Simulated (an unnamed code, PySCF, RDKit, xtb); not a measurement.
**Solving C2H2NNa, step by step**

Only the formula C2H2NNa is given. Aim: find the structure of lowest free energy at 298.15 K, then its properties.

The funnel: GFN2-xTB relaxations, single points with a density functional, relaxations at B3LYP-D3(BJ)/def2-SVP, harmonic vibrations, and a last energy at a higher level. All values are calculated.

4 further runs of the same task are left out: 4 set aside as unsound or not needed.

### Step 1. Possible bonding patterns

A program enumerates the bonding patterns with one Lewis structure each (two rings at most, one unusual centre or charged pair), with their diastereomers. O–O, O–halogen and N–halogen bonds and N–N–N chains are not drawn. That gives 38 candidates.

c029 C1=[C]2[Na-][N@H+]12; c031 [Na][N]1C=C1; c080 [C]=C[NH][Na] (triplet); c092 [C]=[C](N)[Na] (triplet); c109 N=C[C][Na] (triplet); c119 N1[C+]2[Na-][C@H]12; c138 [Na][C]1=NC1; c194 [CH][C](=N)[Na] (triplet); c199 [Na][N@@H+]1[C-]=C1; c234 [CH2-][N+]#[C][Na]; c240 [CH]/C=[N]/[Na] (triplet); c266 [C+]1=N[CH2][Na-]1; c300 N#C[CH2][Na]; c334 [C+]1=C[NH][Na-]1; c340 [CH][C](=N)[Na]; c375 N=C=[CH][Na]; c394 [Na][C]1=[C-][NH2+]1; c416 N=[C]1[CH+][Na-]1; c425 [CH2+][Na-][C]#N; c433 C1=[N+]2[Na-][C@H]12; c477 NC#[C][Na]; c518 C#C[NH][Na]; c534 [CH]1=N[CH+][Na-]1; c628 [CH]/C=[N]\[Na]; c633 [Na][C@@H]1C=N1; c746 [CH]/C=[N]\[Na] (triplet); c832 [C-]#[N+][CH2][Na]; c852 N[C]1=[C+][Na-]1; c853 [C]=C[NH][Na]; c861 C1=[N][Na-][CH+]1; c877 [C]=[C](N)[Na]; c885 [Na][N+]1=[C-]C1; c900 [Na][C]1=CN1; c903 N=C[C][Na]; c957 [Na][C@@H]1[C-]=[NH+]1; c983 C=C=[N][Na]; c985 [CH]/C=[N]/[Na]; c986 [CH-]=[N+]=[CH][Na].

Candidates are built by distance geometry, with a force field where one applies, in up to four conformers (letters a to d). 6 starts with atoms placed at random are added, to find patterns that the rules miss.

### Step 2. Cheap relaxation of all starts

All 48 starts are relaxed the same way. One of them, c240a (enumerated, embedded by distance geometry and UFF), in full:

start.xyz

```xyz
6
c240a
C     -1.618897     1.318924    -0.040843
C     -1.424601     0.098367     0.817755
N     -0.497971    -0.769716     0.563112
Na    -0.350395    -2.452958     1.841622
H     -0.674617     1.988116     0.007482
H     -2.131921    -0.035557     1.646567
```

Command:

```console
$ xtb start.xyz --gfn 2 --opt --uhf 2
```

The program printed (excerpt; [...] marks lines left out):

```text
* xtb version 6.7.1
[...]
          :  # basis functions                  18          :
[...]
          :  # electrons                        16          :
[...]
          :  Hamiltonian                  GFN2-xTB          :
[...]
          :  net charge                          0          :
          :  unpaired electrons                  2          :
[...]
   *** convergence criteria satisfied after 19 iterations ***
[...]
   *** GEOMETRY OPTIMIZATION CONVERGED AFTER 30 ITERATIONS ***
[...]
   *** convergence criteria satisfied after 3 iterations ***
[...]
         ::                     SUMMARY                     ::
         :::::::::::::::::::::::::::::::::::::::::::::::::::::
         :: total energy              -8.241617168198 Eh    ::
         :: gradient norm              0.000897417515 Eh/a0 ::
         :: HOMO-LUMO gap              0.955380764041 eV    ::
         ::.................................................::
         :: SCC energy                -8.350539333897 Eh    ::
         :: -> isotropic ES            0.060832267991 Eh    ::
         :: -> anisotropic ES          0.006017884480 Eh    ::
         :: -> anisotropic XC          0.008268014864 Eh    ::
         :: -> dispersion             -0.002433921515 Eh    ::
         :: repulsion energy           0.108922165699 Eh    ::
         :: add. restraining           0.000000000000 Eh    ::
         :: total charge               0.000000000000 e     ::
         :::::::::::::::::::::::::::::::::::::::::::::::::::::
[...]
         9        1.0000           -0.2881754              -7.8417 (HOMO)
        10                         -0.2530658              -6.8863 (LUMO)
[...]
     #   Z          covCN         q      C6AA      α(0)
     1   6          2.462    -0.216    34.127     9.535
     2   6          3.347     0.089    23.506     7.648
     3   7          1.635    -0.456    32.655     8.423
     4  11          2.512     0.590    69.567    26.992
     5   1          1.657    -0.028     3.570     2.950
     6   1          0.924     0.022     2.707     2.573
[...]
     #   Z sym  total        # sym  WBO       # sym  WBO       # sym  WBO
 ---------------------------------------------------------------------------
     1   6      2.955 --     2      1.341     5      0.878     3      0.590
                             4      0.131
     2   6      3.975 --     3      1.692     1      1.341     6      0.918
     3   7      2.752 --     2      1.692     1      0.590     4      0.444
     4  11      0.726 --     3      0.444     1      0.131
     5   1      0.999 --     1      0.878
     6   1      0.999 --     2      0.918
 ---------------------------------------------------------------------------
[...]
molecular dipole:
                 x           y           z       tot (Debye)
 q only:        1.782      -0.843      -0.299
   full:        2.188      -0.942      -0.407       6.142
molecular quadrupole (traceless):
[...]
          | TOTAL ENERGY               -8.241617168198 Eh   |
          | GRADIENT NORM               0.000897417515 Eh/α |
          | HOMO-LUMO GAP               0.955380764041 eV   |
           -------------------------------------------------
[...]
```

### Step 3. What the search left

46 of the 48 relaxations converged; 23 ended on a minimum already found. 23 distinct structures remain, the lowest 22 here:

| label | start | SMILES after | spin | energy (kcal/mol) | note |
| --- | --- | --- | --- | --- | --- |
| c983a | drawn | C=C=[N][Na] | singlet | 0.0 |  |
| c744 | random and drawn | [CH2]1[C]2[N][Na]12 ‡ | singlet | 1.9 |  |
| c266a | drawn | [CH2]1[C]2[Na][N]12 ‡ | singlet | 18.1 | bonds changed |
| c416a | drawn | [NH][C]1[CH][Na]1 ‡ | singlet | 20.2 |  |
| c375a | drawn | [NH][C]1[CH][Na]1 ‡ | singlet | 20.2 | bonds changed |
| c832a | drawn | [C]1[N]2[CH2][Na]12 ‡ | singlet | 29.4 | bonds changed |
| c234a | drawn | [CH2-][N+]#[C][Na] | singlet | 30.1 |  |
| c477a | drawn | NC#[C][Na] | singlet | 32.4 |  |
| c736 | random and drawn | [CH]1[CH]2[Na][N]12 ‡ | singlet | 43.4 |  |
| c534a | drawn | [CH]1[N]2[CH][Na]12 ‡ | singlet | 44.2 | bonds changed |
| c986a | drawn | [CH-]=[N+]=[CH][Na] | singlet | 46.8 |  |
| c903b | drawn and random | [CH]1[C]2[Na][NH]12 ‡ | singlet | 48.8 | bonds changed |
| c853a | drawn | [C]1[CH]2[NH][Na]12 ‡ | singlet | 66.2 | bonds changed |
| c394a | drawn | [NH2]1[C]2[Na][C]12 ‡ | singlet | 75.8 | bonds changed |
| c194a | drawn | [CH][C]1[NH][Na]1 ‡ | triplet | 76.0 | bonds changed |
| c109a | drawn | [C]1[CH][NH][Na]1 ‡ | triplet | 80.4 | bonds changed |
| c746a | drawn | [H]1[C][CH][N][Na]1 ‡ | triplet | 85.6 | bonds changed |
| c240a | drawn | [H]1[C][CH][N][Na]1 ‡ | triplet | 85.6 | bonds changed |
| c109b | drawn | N=C[C][Na] | triplet | 90.9 |  |
| c242 | random | [NH]1[C]2[NaH][C]12 ‡ | singlet | 93.1 |  |
| c080b | drawn | [C][C]1[H][Na][NH]1 ‡ | triplet | 99.2 | bonds changed |
| c425a | drawn | [CH2][Na][C][N] ‡ | singlet | 101.7 |  |

‡ marks the bonded skeleton alone, with all bonds drawn single: no Lewis structure was assigned that passes a check against the bond lengths.

GFN2-xTB has no spin polarisation, so it can't rank spin states and is rough for open shells.

### Step 4. Single points on the low minima

A choice of the minima (the low ones first, few conformers of a pattern, up to a cap) and the lowest that fell apart get a single point at r2SCAN-D4/def2-SVP on the tight-binding geometry, and one at HF/STO-3G for comparison. The lowest singlets are also tried as triplets at the same geometry (label ending in t). The first, c983a:

input.yaml

```yaml
crystal:
  periodic: [false, false, false]
  atoms:
    - {symbol: C, position_ang: [-1.094092, 0.723895, -0.148091]}
    - {symbol: C, position_ang: [-1.232122, -0.115963, 0.860476]}
    - {symbol: "N", position_ang: [-1.385958, -0.883743, 1.752414]}
    - {symbol: Na, position_ang: [-0.873044, -1.726696, 3.538691]}
    - {symbol: H, position_ang: [-1.609676, 1.665612, -0.152682]}
    - {symbol: H, position_ang: [-0.574202, 0.429078, -1.039927]}
basis:
  gaussian:
    orbitals: def2-SVP
scf:
  lower_state_search: "off"
hamiltonian:
  xc: r2scan
  dispersion: d4
```

Command:

```console
$ dft run input.yaml --threads 1 --pin off --max-ram 2610MiB --events-out events.jsonl --progress --plain --runs-dir runs
```

The program printed (excerpt; [...] marks lines left out):

```text
Warning: RAYON_NUM_THREADS=1 ignored (pool sized by the plan → 1); use --threads N
Functional definition: r2SCAN
  name "r2SCAN"
[...]
779 factors; their error is unknown
[...]
mean field -8004.57459821 eV, -294.1626907886 hartree, gradient 6.7e-6 eV, S^2 0.000000; 0 other end points of the search recorded, 0 dependent functions left out
reference -8004.57461291 eV, -294.1626913288 hartree; 16, 16 occupied and 51, 51 virtual orbitals, 779 factors
Total energy: -8004.59681997 eV, -294.1635074231 hartree
Checks for a lower state left out: stability, starts, cluster_reference, orbital_swaps, neighbouring_geometries, increment
```

Wall time 1.8 s (1 thread of Arm Neoverse V1, shared host).

Relative energies in kcal/mol, each column from its lowest structure that stays in one piece:

| label | SMILES | spin | GFN2-xTB | HF/STO-3G | r2SCAN-D4/def2-SVP |
| --- | --- | --- | --- | --- | --- |
| c744 | [CH2]1[C]2[N][Na]12 ‡ | singlet | 1.9 | 0.0 | 0.0 |
| c983a | C=C=[N][Na] | singlet | 0.0 | 3.3 | 4.3 |
| c375a | [NH][C]1[CH][Na]1 ‡ | singlet | 20.2 | 45.8 | 23.4 |
| c416a | [NH][C]1[CH][Na]1 ‡ | singlet | 20.2 | 45.7 | 23.6 |
| c832a | [C]1[N]2[CH2][Na]12 ‡ | singlet | 29.4 | 28.7 | 31.2 |
| c266a | [CH2]1[C]2[Na][N]12 ‡ | singlet | 18.1 | 28.1 | 39.2 |
| c983at | C=C=[N][Na] | triplet | – | – | 48.0 |
| c744t | [CH2]1[C]2[N][Na]12 ‡ | triplet | – | – | 65.2 |
| c375at | [NH][C]1[CH][Na]1 ‡ | triplet | – | – | 90.1 |

‡ marks the bonded skeleton alone, with all bonds drawn single: no Lewis structure was assigned that passes a check against the bond lengths.

### Step 5. Relaxing the best candidates

3 candidates are relaxed at B3LYP-D3(BJ)/def2-SVP (chosen among the lowest in one piece). The first, c744:

input.yaml

```yaml
basis:
  gaussian: {orbitals: def2-SVP}
crystal:
  periodic: [false, false, false]
  atoms:
    - symbol: C
      position_ang: [-1.252286, -0.358718, -0.769853]
    - symbol: C
      position_ang: [-0.779266, 0.546363, 0.138764]
    - symbol: "N"
      position_ang: [-0.180951, 1.101994, 0.974003]
    - symbol: Na
      position_ang: [0.803514, -0.839912, 0.784211]
    - symbol: H
      position_ang: [-2.239718, -0.749493, -0.554780]
    - symbol: H
      position_ang: [-1.150004, -0.063654, -1.807134]
hamiltonian: {xc: {name: B3LYP}, dispersion: d3bj}
scf: {lower_state_search: "off"}
relax: {f_tol: 0.003}
```

Command:

```console
$ dft run input.yaml --threads 1 --pin off --max-ram 2610MiB --events-out events.jsonl --progress --plain --runs-dir runs
```

The program printed (excerpt; [...] marks lines left out):

```text
Warning: RAYON_NUM_THREADS=1 ignored (pool sized by the plan → 1); use --threads N
[...]
Functional definition: B3LYP
  name "B3LYP"
[...]
742 factors; integrals over basis functions are off by at most 3.4e-4 eV
[...]
mean field -8007.99901974 eV, -294.2885359587 hartree, gradient 8.0e-6 eV, S^2 0.000000; 0 other end points of the search recorded, 0 dependent functions left out
[...]
reference -8007.99927472 eV, -294.2885453289 hartree; 16, 16 occupied and 51, 51 virtual orbitals, 742 factors
relax step   1: F+E_penalty+E_count = -8008.18850534 eV  Δ(F+E_penalty+E_count) = +0.000e0 eV  max|allowed force component| = 1.581e0 eV/Å  Δτ_max = 0.0000 Å  (14 SCF iters, accepted)
[...]
relax step   3: F+E_penalty+E_count = -8008.31546242 eV  Δ(F+E_penalty+E_count) = -3.479e-2 eV  max|allowed force component| = 2.065e-1 eV/Å  Δτ_max = 0.0671 Å  (19 SCF iters, accepted)
[...]
relax step   9: F+E_penalty+E_count = -8008.33821605 eV  Δ(F+E_penalty+E_count) = -2.362e-6 eV  max|allowed force component| = 1.116e-3 eV/Å  Δτ_max = 0.0004 Å  (10 SCF iters, accepted)
Total energy: -8008.33846263 eV, -294.3010102550 hartree
Atom 0 at    -1.215214    -0.353132    -0.730788 Å, force    -0.000271    -0.000177    -0.000285 eV/Å
Atom 1 at    -0.805963     0.641699     0.172004 Å, force     0.000903     0.000375     0.001116 eV/Å
Atom 2 at    -0.253781     1.275915     1.003736 Å, force    -0.000466    -0.000492    -0.000788 eV/Å
Atom 3 at     0.745059    -1.019250     0.629404 Å, force    -0.000192     0.000297    -0.000021 eV/Å
Atom 4 at    -2.193505    -0.801367    -0.518667 Å, force     0.000103     0.000052    -0.000173 eV/Å
Atom 5 at    -1.075307    -0.107284    -1.790479 Å, force    -0.000076    -0.000054     0.000150 eV/Å
Dipole moment:     0.861108    -1.042233     0.188394 e Å
Checks for a lower state left out: stability, starts, cluster_reference, orbital_swaps, neighbouring_geometries, increment
```

It took 17 s on 1 thread of Arm Neoverse V1, shared host.

Energy change by step (eV): 0.0000, -0.0922, -0.1270, -0.1417, -0.1494, -0.1497, -0.1497, -0.1497, -0.1497.

After the run. Bond lengths: C1–C2 1.404 Å, C2–N3 1.183 Å, C1–Na4 2.477 Å, C2–Na4 2.318 Å, N3–Na4 2.531 Å, C1–H5 1.097 Å, C1–H6 1.097 Å. Some angles: C1–C2–N3 165.5°, C1–C2–Na4 79.3°, N3–C2–Na4 86.2°, C2–C1–Na4 66.9°, C2–N3–Na4 66.0°, C1–Na4–C2 33.9°, C1–Na4–N3 61.6°, C2–Na4–N3 27.8°, C2–C1–H5 115.2°, C2–C1–H6 115.2°.

### Step 6. After refinement

| label | spin | r2SCAN-D4/def2-SVP (kcal/mol) | B3LYP-D3(BJ)/def2-SVP, relaxed (kcal/mol) | time | note |
| --- | --- | --- | --- | --- | --- |
| c744 | singlet | 0.0 | 0.0 | 17 s |  |
| c983a | singlet | 4.3 | 4.6 | 20 s |  |
| c375a | singlet | 23.4 | 24.0 | 29 s | rearranged to [CH]1[C]2[NH][Na]12 ‡ |

‡ marks the bonded skeleton alone, with all bonds drawn single: no Lewis structure was assigned that passes a check against the bond lengths.

c744: Bond lengths: C1–C2 1.404 Å, C2–N3 1.183 Å, C1–Na4 2.477 Å, C2–Na4 2.318 Å, N3–Na4 2.531 Å, C1–H5 1.097 Å, C1–H6 1.097 Å. Some angles: C1–C2–N3 165.5°, C1–C2–Na4 79.3°, N3–C2–Na4 86.2°, C2–C1–Na4 66.9°, C2–N3–Na4 66.0°, C1–Na4–C2 33.9°, C1–Na4–N3 61.6°, C2–Na4–N3 27.8°, C2–C1–H5 115.2°, C2–C1–H6 115.2°.

c983a: Bond lengths: C1–C2 1.348 Å, C2–N3 1.201 Å, N3–Na4 2.109 Å, C1–H5 1.091 Å, C1–H6 1.091 Å. Angles: C1–C2–N3 178.9°, C2–N3–Na4 150.4°, C2–C1–H5 120.4°, C2–C1–H6 120.4°, H5–C1–H6 119.2°.

c375a: Bond lengths: C1–C2 1.275 Å, C1–N3 1.289 Å, C1–Na4 2.294 Å, C2–Na4 2.468 Å, N3–Na4 2.396 Å, N3–H5 1.023 Å, C2–H6 1.086 Å. Some angles: C1–C2–Na4 67.1°, C2–C1–N3 160.6°, C2–C1–Na4 82.2°, N3–C1–Na4 78.5°, C1–N3–Na4 69.7°, C1–Na4–C2 30.8°, C1–Na4–N3 31.8°, C2–Na4–N3 62.6°, C1–C2–H6 133.3°, Na4–C2–H6 146.4°.

### Step 7. Are they minima? Harmonic frequencies

The lowest few in one piece go on as finalists. Harmonic vibrations at B3LYP-D3(BJ)/def2-SVP test each finalist and give the zero-point energy and the thermal terms. The first, c744:

input.yaml

```yaml
crystal:
  periodic: [false, false, false]
  atoms:
    - symbol: C
      position_ang: [-1.215214, -0.353132, -0.730788]
    - symbol: C
      position_ang: [-0.805963, 0.641699, 0.172004]
    - symbol: "N"
      position_ang: [-0.253781, 1.275915, 1.003736]
    - symbol: Na
      position_ang: [0.745059, -1.019250, 0.629404]
    - symbol: H
      position_ang: [-2.193505, -0.801367, -0.518667]
    - symbol: H
      position_ang: [-1.075307, -0.107284, -1.790479]
basis:
  gaussian:
    orbitals: def2-SVP
hamiltonian:
  xc: {name: B3LYP}
  dispersion: d3bj
scf:
  lower_state_search: "off"
phonons: {}
```

Command:

```console
$ dft run input.yaml --threads 1 --pin off --max-ram 2610MiB --events-out events.jsonl --progress --plain --runs-dir runs
```

The program printed (excerpt; [...] marks lines left out):

```text
Warning: RAYON_NUM_THREADS=1 ignored (pool sized by the plan → 1); use --threads N
Functional definition: B3LYP
  name "B3LYP"
[...]
743 factors; integrals over basis functions are off by at most 2.6e-4 eV
[...]
mean field -8008.14830426 eV, -294.2940220636 hartree, gradient 4.1e-6 eV, S^2 0.000000; 0 other end points of the search recorded, 0 dependent functions left out
[...]
reference -8008.14855198 eV, -294.2940311671 hartree; 16, 16 occupied and 51, 51 virtual orbitals, 743 factors
[...]
743 factors; integrals over basis functions are off by at most 2.6e-4 eV
mean field -8008.14818015 eV, -294.2940175028 hartree, gradient 9.9e-7 eV, S^2 0.000000; 0 other end points of the search recorded, 0 dependent functions left out
[...]
reference -8008.14842785 eV, -294.2940266055 hartree; 16, 16 occupied and 51, 51 virtual orbitals, 743 factors
[...]
743 factors; integrals over basis functions are off by at most 2.6e-4 eV
[...]
reference -8008.14847387 eV, -294.2940282966 hartree; 16, 16 occupied and 51, 51 virtual orbitals, 743 factors
Total energy: -8008.33845850 eV, -294.3010101030 hartree
Atom 0 at    -1.215214    -0.353132    -0.730788 Å, force    -0.000270    -0.000178    -0.000275 eV/Å
Atom 1 at    -0.805963     0.641699     0.172004 Å, force     0.000801     0.000382     0.001028 eV/Å
Atom 2 at    -0.253781     1.275915     1.003736 Å, force    -0.000396    -0.000489    -0.000722 eV/Å
Atom 3 at     0.745059    -1.019250     0.629404 Å, force    -0.000166     0.000290    -0.000003 eV/Å
Atom 4 at    -2.193505    -0.801367    -0.518667 Å, force     0.000108     0.000052    -0.000176 eV/Å
Atom 5 at    -1.075307    -0.107284    -1.790479 Å, force    -0.000077    -0.000058     0.000148 eV/Å
Dipole moment:     0.861108    -1.042233     0.188394 e Å
Vibrations: 132.58 317.32 364.64 433.54 615.04 703.31 1051.11 1056.74 1410.21 2179.21 3105.64 3179.95 cm⁻¹, zero-point energy 0.901941 eV
Checks for a lower state left out: stability, starts, cluster_reference, orbital_swaps, neighbouring_geometries, increment
```

Wall time 54 s (1 thread of Arm Neoverse V1, shared host).

### Step 8. Zero-point energy and free-energy terms

At 298.15 K and 1 atm, ideal gas, rigid rotor and harmonic oscillator:

| label | SMILES | spin | point group | lowest mode (cm⁻¹) | zero-point (kcal/mol) | G − E (kcal/mol) |
| --- | --- | --- | --- | --- | --- | --- |
| c744 | [CH2]1[C]2[N][Na]12 ‡ | singlet | Cs | 133 | 20.8 | 3.6 |
| c983a | C=C=[N][Na] | singlet | Cs | 56 | 20.2 | 2.4 |
| c375a | [CH]1[C]2[NH][Na]12 ‡ | singlet | C1 | 140 | 20.7 | 3.1 |

Chiral structures get −RT ln 2 for their mirror image.

‡ marks the bonded skeleton alone, with all bonds drawn single: no Lewis structure was assigned that passes a check against the bond lengths.

### Step 9. Last filter: a higher level

Each finalist gets a single point at CCSD(T)/def2-TZVPP.

c744, CCSD(T)/def2-TZVPP:

input.yaml

```yaml
crystal:
  periodic: [false, false, false]
  atoms:
    - {symbol: C, position_ang: [-1.215214, -0.353132, -0.730788]}
    - {symbol: C, position_ang: [-0.805963, 0.641699, 0.172004]}
    - {symbol: "N", position_ang: [-0.253781, 1.275915, 1.003736]}
    - {symbol: Na, position_ang: [0.745059, -1.019250, 0.629404]}
    - {symbol: H, position_ang: [-2.193505, -0.801367, -0.518667]}
    - {symbol: H, position_ang: [-1.075307, -0.107284, -1.790479]}
basis:
  gaussian: {orbitals: def2-TZVPP}
correlation: {method: ccsd_t, frozen_orbitals: {C: 1, "N": 1, Na: 1, H: 0}}
```

Command:

```console
$ dft run input.yaml --threads 1 --pin off --max-ram 2610MiB --events-out events.jsonl --progress --plain --runs-dir runs
```

The program printed (excerpt; [...] marks lines left out):

```text
Warning: RAYON_NUM_THREADS=1 ignored (pool sized by the plan → 1); use --threads N
Functional definition: HF
  name "HF"
[...]
1021 factors; integrals over basis functions are off by at most 8.8e-4 eV
[...]
mean field -7979.31597109 eV, -293.2344533629 hartree, gradient 3.0e-6 eV, S^2 0.000000; 0 other end points of the search recorded, 0 dependent functions left out
4 core orbitals not correlated: weight in the atoms' cores, before any rotation towards them, 1.000 or more for the frozen orbitals, at most 0.000 for the correlated occupied ones
reference -7979.31597109 eV, -293.2344533629 hartree; 12, 12 occupied and 137, 137 virtual orbitals, 1021 factors
second order -18.74628828 eV of doubles, -0.00000000 eV of singles
cycle   1  -18.52151914 eV  change    2.2e-1 eV  update   1.0e-1
[...]
cycle  10  -19.08743345 eV  change    2.4e-5 eV  update   2.6e-5
perturbative correction -0.81959970 eV, -0.0301197333 hartree
Total energy: -7999.22300424 eV, -293.9660233376 hartree
```

It took 53 s on 1 thread of Arm Neoverse V1, shared host; peak memory 1.2 GiB.

### Step 10. c983a at CCSD(T)/def2-TZVPP

input.yaml

```yaml
crystal:
  periodic: [false, false, false]
  atoms:
    - {symbol: C, position_ang: [-1.110681, 0.728430, -0.173971]}
    - {symbol: C, position_ang: [-1.270465, -0.136530, 0.847188]}
    - {symbol: "N", position_ang: [-1.431324, -0.915376, 1.746759]}
    - {symbol: Na, position_ang: [-0.828229, -1.732061, 3.595034]}
    - {symbol: H, position_ang: [-1.594269, 1.706307, -0.149299]}
    - {symbol: H, position_ang: [-0.534126, 0.441414, -1.054831]}
basis:
  gaussian:
    orbitals: def2-TZVPP
correlation:
  method: ccsd_t
  frozen_orbitals: {C: 1, "N": 1, Na: 1, H: 0}
```

Command:

```console
$ dft run input.yaml --threads 1 --pin off --max-ram 2610MiB --events-out events.jsonl --progress --plain --runs-dir runs
```

The program printed (excerpt; [...] marks lines left out):

```text
Warning: RAYON_NUM_THREADS=1 ignored (pool sized by the plan → 1); use --threads N
Functional definition: HF
  name "HF"
[...]
1024 factors; integrals over basis functions are off by at most 7.1e-4 eV
[...]
mean field -7979.07929889 eV, -293.2257558200 hartree, gradient 4.2e-6 eV, S^2 0.000000; 0 other end points of the search recorded, 0 dependent functions left out
4 core orbitals not correlated: weight in the atoms' cores, before any rotation towards them, 1.000 or more for the frozen orbitals, at most 0.000 for the correlated occupied ones
reference -7979.07929889 eV, -293.2257558200 hartree; 12, 12 occupied and 137, 137 virtual orbitals, 1024 factors
second order -18.62250008 eV of doubles, -0.00000000 eV of singles
cycle   1  -18.43707223 eV  change    1.9e-1 eV  update   1.0e-1
[...]
cycle  12  -18.98492684 eV  change   -2.2e-5 eV  update   1.6e-5
perturbative correction -0.80957465 eV, -0.0297513197 hartree
Total energy: -7998.87380038 eV, -293.9531903326 hartree
```

Run time: 56 s. Hardware: 1 thread of Arm Neoverse V1, shared host; peak memory 1.2 GiB.

(Part 1 of 2 ends here.)
